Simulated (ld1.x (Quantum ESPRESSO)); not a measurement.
# Au: generating and testing an ultrasoft potential

Task: generate the file, and judge it by its errors in other configurations, its logarithmic derivatives, its ghosts and its cutoff.

The numbers are computed with ld1.x (Quantum ESPRESSO) 7.5 (PBEsol, scalar-relativistic, spin-unpolarised reference atom).

### 1 Settings

The settings as typed:

- element: gold (Au, Z = 79)
- type: ultrasoft
- frozen core: [Xe] 4f14
- valence charge: 11
- reference configuration: 5d9 6s0 6p0 (charge +2)
- partial waves: 6s (bound, empty): rcut 1.80, rcutus 2.30 bohr; 6s channel at -1.3 Ry: rcut 1.80, rcutus 2.30 bohr; 6p (bound, empty): rcut 1.75, rcutus 2.05 bohr; 6p channel at -0.4 Ry: rcut 1.75, rcutus 2.05 bohr; 5d (bound): rcut 1.85, rcutus 2.35 bohr; 5d channel at -1.55 Ry: rcut 1.85, rcutus 2.35 bohr
- local potential: all-electron potential smoothed inside 1.85 bohr (lloc = -1)
- core correction: Bessel-smoothed model core, default radius (core density twice the valence density)
- augmentation charge: built from norm-conserving waves at rcut, not smoothed further

The nodes and maxima of the atom's own shells, from an earlier all-electron run, set the scale for the radii.

All-electron outer shells of the reference configuration (PBEsol, scalar-relativistic, ld1.x):

```tsv
shell	level (eV)	outermost node (bohr)	outermost maximum (bohr)
5p	-81.32	0.52	0.96
5d	-27.36	0.56	1.20
6s	-22.76	1.10	2.13
6p	-14.50	1.29	2.70
5f	-4.01	0.69	5.64
```

### 2 The generation run

The input, Au.in:

```
 &input
   title='Au', zed=79., rel=1, dft='PBESOL', iswitch=3,
   config='[Xe] 4f14 5d9 6s0 6p0',
   nld=3, rlderiv=2.55, eminld=-4.0, emaxld=5.0, deld=0.02
 /
 &inputp
   pseudotype=3, tm=.true., lloc=-1, rcloc=1.85,
   nlcc=.true., new_core_ps=.true.,
   file_pseudopw='Au.UPF', file_wfcaegen='ae.wfc', file_wfcncgen='nc.wfc', file_beta='beta', file_chi='chi', file_wfcusgen='us.wfc'
 /
6
6S  1  0   0.00   0.00  1.80  2.30  0.0
6S  1  0   0.00  -1.30  1.80  2.30  0.0
6P  2  1   0.00   0.00  1.75  2.05  0.0
6P  2  1   0.00  -0.40  1.75  2.05  0.0
5D  3  2   9.00   0.00  1.85  2.35  0.0
5D  3  2   0.00  -1.55  1.85  2.35  0.0
 &test
   configts(1)='5d9 6s0 6p0'
 /
```

The run is started by

```sh
$ ld1.x < Au.in > Au.out
```

What the program wrote to Au.out (without the banner and most projector matrices):

```text
     Program LD1 v.7.5
     --------------------------- All-electron run ----------------------------

     Au
     scalar relativistic calculation

     atomic number is 79.00
     dft =PBESOL   lsd =0 sic =0 latt =0  beta=0.20 tr2=1.0E-14
     Exchange-correlation= PBESOL
                           (   1   4  10   8   0   0   0)
     mesh =1279 r(mesh) = 100.03820 a.u. xmin = -7.00 dx = 0.01250
     1 Ry =  13.60569312 eV, c = 137.03599908

     n l     nl                  e(Ry)          e(Ha)          e(eV)
     1 0     1S 1( 2.00)     -5937.3582     -2968.6791    -80781.8742
     2 0     2S 1( 2.00)     -1048.9051      -524.4526    -14271.0812
     2 1     2P 1( 6.00)      -906.9766      -453.4883    -12340.0455
     3 0     3S 1( 2.00)      -248.7732      -124.3866     -3384.7320
     3 1     3P 1( 6.00)      -207.6173      -103.8086     -2824.7767
     4 0     4S 1( 2.00)       -55.2204       -27.6102      -751.3119
     4 1     4P 1( 6.00)       -41.7267       -20.8633      -567.7203
     3 2     3D 1(10.00)      -163.6730       -81.8365     -2226.8847
     5 0     5S 1( 2.00)        -9.5603        -4.7801      -130.0741
     5 1     5P 1( 6.00)        -5.9770        -2.9885       -81.3216
     4 2     4D 1(10.00)       -25.5387       -12.7693      -347.4711
     4 3     4F 1(14.00)        -7.5636        -3.7818      -102.9077
     5 2     5D 1( 9.00)        -2.0112        -1.0056       -27.3642
     6 0     6S 1( 0.00)        -1.6725        -0.8362       -22.7552
     6 1     6P 1( 0.00)        -1.0655        -0.5327       -14.4962

     final scf error:  1.1E-15 reached in  29 iterations

     Etot =  -38010.976112 Ry,  -19005.488056 Ha, -517165.676280 eV

     Ekin =   42537.990194 Ry,   21268.995097 Ha,  578758.840650 eV
     Encl =  -94483.811765 Ry,  -47241.905882 Ha,-1285517.747960 eV
     Eh   =   14647.616420 Ry,    7323.808210 Ha,  199290.974000 eV
     Exc  =    -712.770962 Ry,    -356.385481 Ha,   -9697.742971 eV

     normalization and overlap integrals

     s(1S/1S) =  1.000000  <r> =   0.0169  <r2> =    0.0004  r(max) =   0.0104
     s(2S/2S) =  1.000000  <r> =   0.0711  <r2> =    0.0060  r(max) =   0.0604
     s(2P/2P) =  1.000000  <r> =   0.0643  <r2> =    0.0050  r(max) =   0.0501
     s(3S/3S) =  1.000000  <r> =   0.1839  <r2> =    0.0387  r(max) =   0.1704
     s(3P/3P) =  1.000000  <r> =   0.1852  <r2> =    0.0398  r(max) =   0.1683
     s(4S/4S) =  1.000000  <r> =   0.4071  <r2> =    0.1870  r(max) =   0.3841
     s(4P/4P) =  1.000000  <r> =   0.4337  <r2> =    0.2138  r(max) =   0.4038
     s(3D/3D) =  1.000000  <r> =   0.1677  <r2> =    0.0329  r(max) =   0.1378
     s(5S/5S) =  1.000000  <r> =   0.9257  <r2> =    0.9613  r(max) =   0.8441
     s(5P/5P) =  1.000000  <r> =   1.0685  <r2> =    1.2908  r(max) =   0.9565
     s(4D/4D) =  1.000000  <r> =   0.4585  <r2> =    0.2429  r(max) =   0.4088
     s(4F/4F) =  1.000000  <r> =   0.4986  <r2> =    0.3014  r(max) =   0.3746
     s(5D/5D) =  1.000000  <r> =   1.4954  <r2> =    2.6164  r(max) =   1.1979
     s(6S/6S) =  1.000000  <r> =   2.4197  <r2> =    6.5742  r(max) =   2.1288
     s(6P/6P) =  1.000000  <r> =   3.0924  <r2> =   10.7665  r(max) =   2.6995

     ------------------------ End of All-electron run ------------------------

     --------------------- Generating US pseudopotential ---------------------

      Generating local potential from pseudized AE potential:
      Matching radius rcloc =   1.8500

      Local pseudo, rcloc= 1.832 Estimated cut-off energy=     7.09 Ry

      Computing core charge for nlcc:

       r > 1.03 : true rho core
      Core charge pseudized with two Bessel functions
      Integrated core pseudo-charge :  19.25

      Wfc   6S  rcut= 1.787  Using Troullier-Martins method
      Wfc-us  6S rcutus= 2.295  Estimated cut-off energy=     8.74 Ry

      Wfc   6S  rcut= 1.787  Using Troullier-Martins method
      Wfc-us  6S rcutus= 2.295  Estimated cut-off energy=     9.32 Ry

      Wfc   6P  rcut= 1.743  Using Troullier-Martins method
      Wfc-us  6P rcutus= 2.025  Estimated cut-off energy=    16.60 Ry

      Wfc   6P  rcut= 1.743  Using Troullier-Martins method
      Wfc-us  6P rcutus= 2.025  Estimated cut-off energy=    17.25 Ry

      Wfc   5D  rcut= 1.832  Using Troullier-Martins method
      Wfc-us  5D rcutus= 2.353  Estimated cut-off energy=    21.72 Ry

      Wfc   5D  rcut= 1.832  Using Troullier-Martins method
      Wfc-us  5D rcutus= 2.353  Estimated cut-off energy=    29.31 Ry

     ------------------- End of pseudopotential generation -------------------

     [... the all-electron block is printed once more ...]


     Computing logarithmic derivative in   2.55186

       Warning: n=2, l=1 expected 0 nodes, found 1
       Setting wfc to zero for this iteration
       (This warning will only be printed once per wavefunction)

       Zero norm: self consistency problem; state:  3 (l=  1, j=0.0)
     Computing logarithmic derivative in   2.55186
     Computing the partial wave expansion
     R is outside the sphere for l=    0 j= 0.00
     R is outside the sphere for l=    0 j= 0.00
     R is outside the sphere for l=    1 j= 0.00
     R is outside the sphere for l=    1 j= 0.00
     R is outside the sphere for l=    2 j= 0.00
     R is outside the sphere for l=    2 j= 0.00

     ---------------------- Testing the pseudopotential ----------------------

     Au
     scalar relativistic calculation

     atomic number is 79.00   valence charge is 11.00
     dft =PBESOL   lsd =0 sic =0 latt =0  beta=0.20 tr2=1.0E-14
     mesh =1279 r(mesh) = 100.03820 xmin = -7.00 dx = 0.01250

     n l     nl             e AE (Ry)        e PS (Ry)    De AE-PS (Ry)
     3 2     5D   1( 9.00)       -2.01124       -2.01124        0.00000
     1 0     6S   1( 0.00)       -1.67248       -1.67248        0.00000
     2 1     6P   1( 0.00)       -1.06545       -1.06545        0.00000

     eps = 1.1E-15  iter =  3

     Etot =  -38010.976112 Ry,  -19005.488056 Ha, -517165.676280 eV
     Etotps =  -109.816637 Ry,     -54.908318 Ha,   -1494.131458 eV

     Ekin =      20.412553 Ry,      10.206277 Ha,     277.726932 eV
     Encl =    -140.483996 Ry,     -70.241998 Ha,   -1911.382143 eV
     Ehrt =      48.868320 Ry,      24.434160 Ha,     664.887371 eV
     Ecxc =     -58.305237 Ry,     -29.152618 Ha,    -793.283160 eV
     (Ecc =     -44.267919 Ry,     -22.133959 Ha,    -602.295719 eV)
     Epseu=      19.691723 Ry,       9.845862 Ha,     267.919542 eV

     ---------------------- End of pseudopotential test ----------------------
```

Run time: 2.2 s. Hardware: 1 thread of Neoverse-V1, shared host. (Generation and the later configuration tests together.)

Partial waves on a coarse radial grid (AE all-electron, PS pseudo):

| r (bohr) | 6p AE | 6p PS | 5d AE | 5d PS |
| --- | --- | --- | --- | --- |
| 0.118 | -0.1211 | -0.0025 | 0.2831 | 0.0013 |
| 0.235 | 0.0638 | -0.0093 | -0.1961 | 0.0099 |
| 0.353 | 0.1862 | -0.0189 | -0.4350 | 0.0322 |
| 0.470 | 0.0536 | -0.0287 | -0.2529 | 0.0718 |
| 0.588 | -0.1348 | -0.0360 | 0.0830 | 0.1307 |
| 0.705 | -0.2622 | -0.0373 | 0.3984 | 0.2063 |
| 0.822 | -0.3064 | -0.0301 | 0.6363 | 0.2944 |
| 0.940 | -0.2806 | -0.0117 | 0.7909 | 0.3893 |
| 1.058 | -0.2076 | 0.0192 | 0.8734 | 0.4823 |
| 1.175 | -0.1091 | 0.0622 | 0.9020 | 0.5646 |
| 1.292 | 0.0000 | 0.1167 | 0.8939 | 0.6304 |
| 1.410 | 0.1103 | 0.1811 | 0.8615 | 0.6750 |
| 1.528 | 0.2144 | 0.2517 | 0.8142 | 0.6953 |
| 1.645 | 0.3078 | 0.3241 | 0.7593 | 0.6921 |
| 1.763 | 0.3904 | 0.3955 | 0.7003 | 0.6683 |
| 1.880 | 0.4601 | 0.4609 | 0.6410 | 0.6291 |
| 1.998 | 0.5180 | 0.5180 | 0.5826 | 0.5798 |
| 2.115 | 0.5638 | 0.5638 | 0.5271 | 0.5270 |
| 2.232 | 0.5989 | 0.5989 | 0.4748 | 0.4749 |
| 2.350 | 0.6245 | 0.6245 | 0.4256 | 0.4256 |
| 2.468 | 0.6411 | 0.6411 | 0.3804 | 0.3804 |
| 2.585 | 0.6498 | 0.6498 | 0.3393 | 0.3393 |
| 2.702 | 0.6520 | 0.6520 | 0.3019 | 0.3019 |
| 2.820 | 0.6485 | 0.6485 | 0.2678 | 0.2678 |
| 2.938 | 0.6402 | 0.6402 | 0.2371 | 0.2371 |
| 3.055 | 0.6280 | 0.6280 | 0.2098 | 0.2098 |

[end of part 1 of 2]
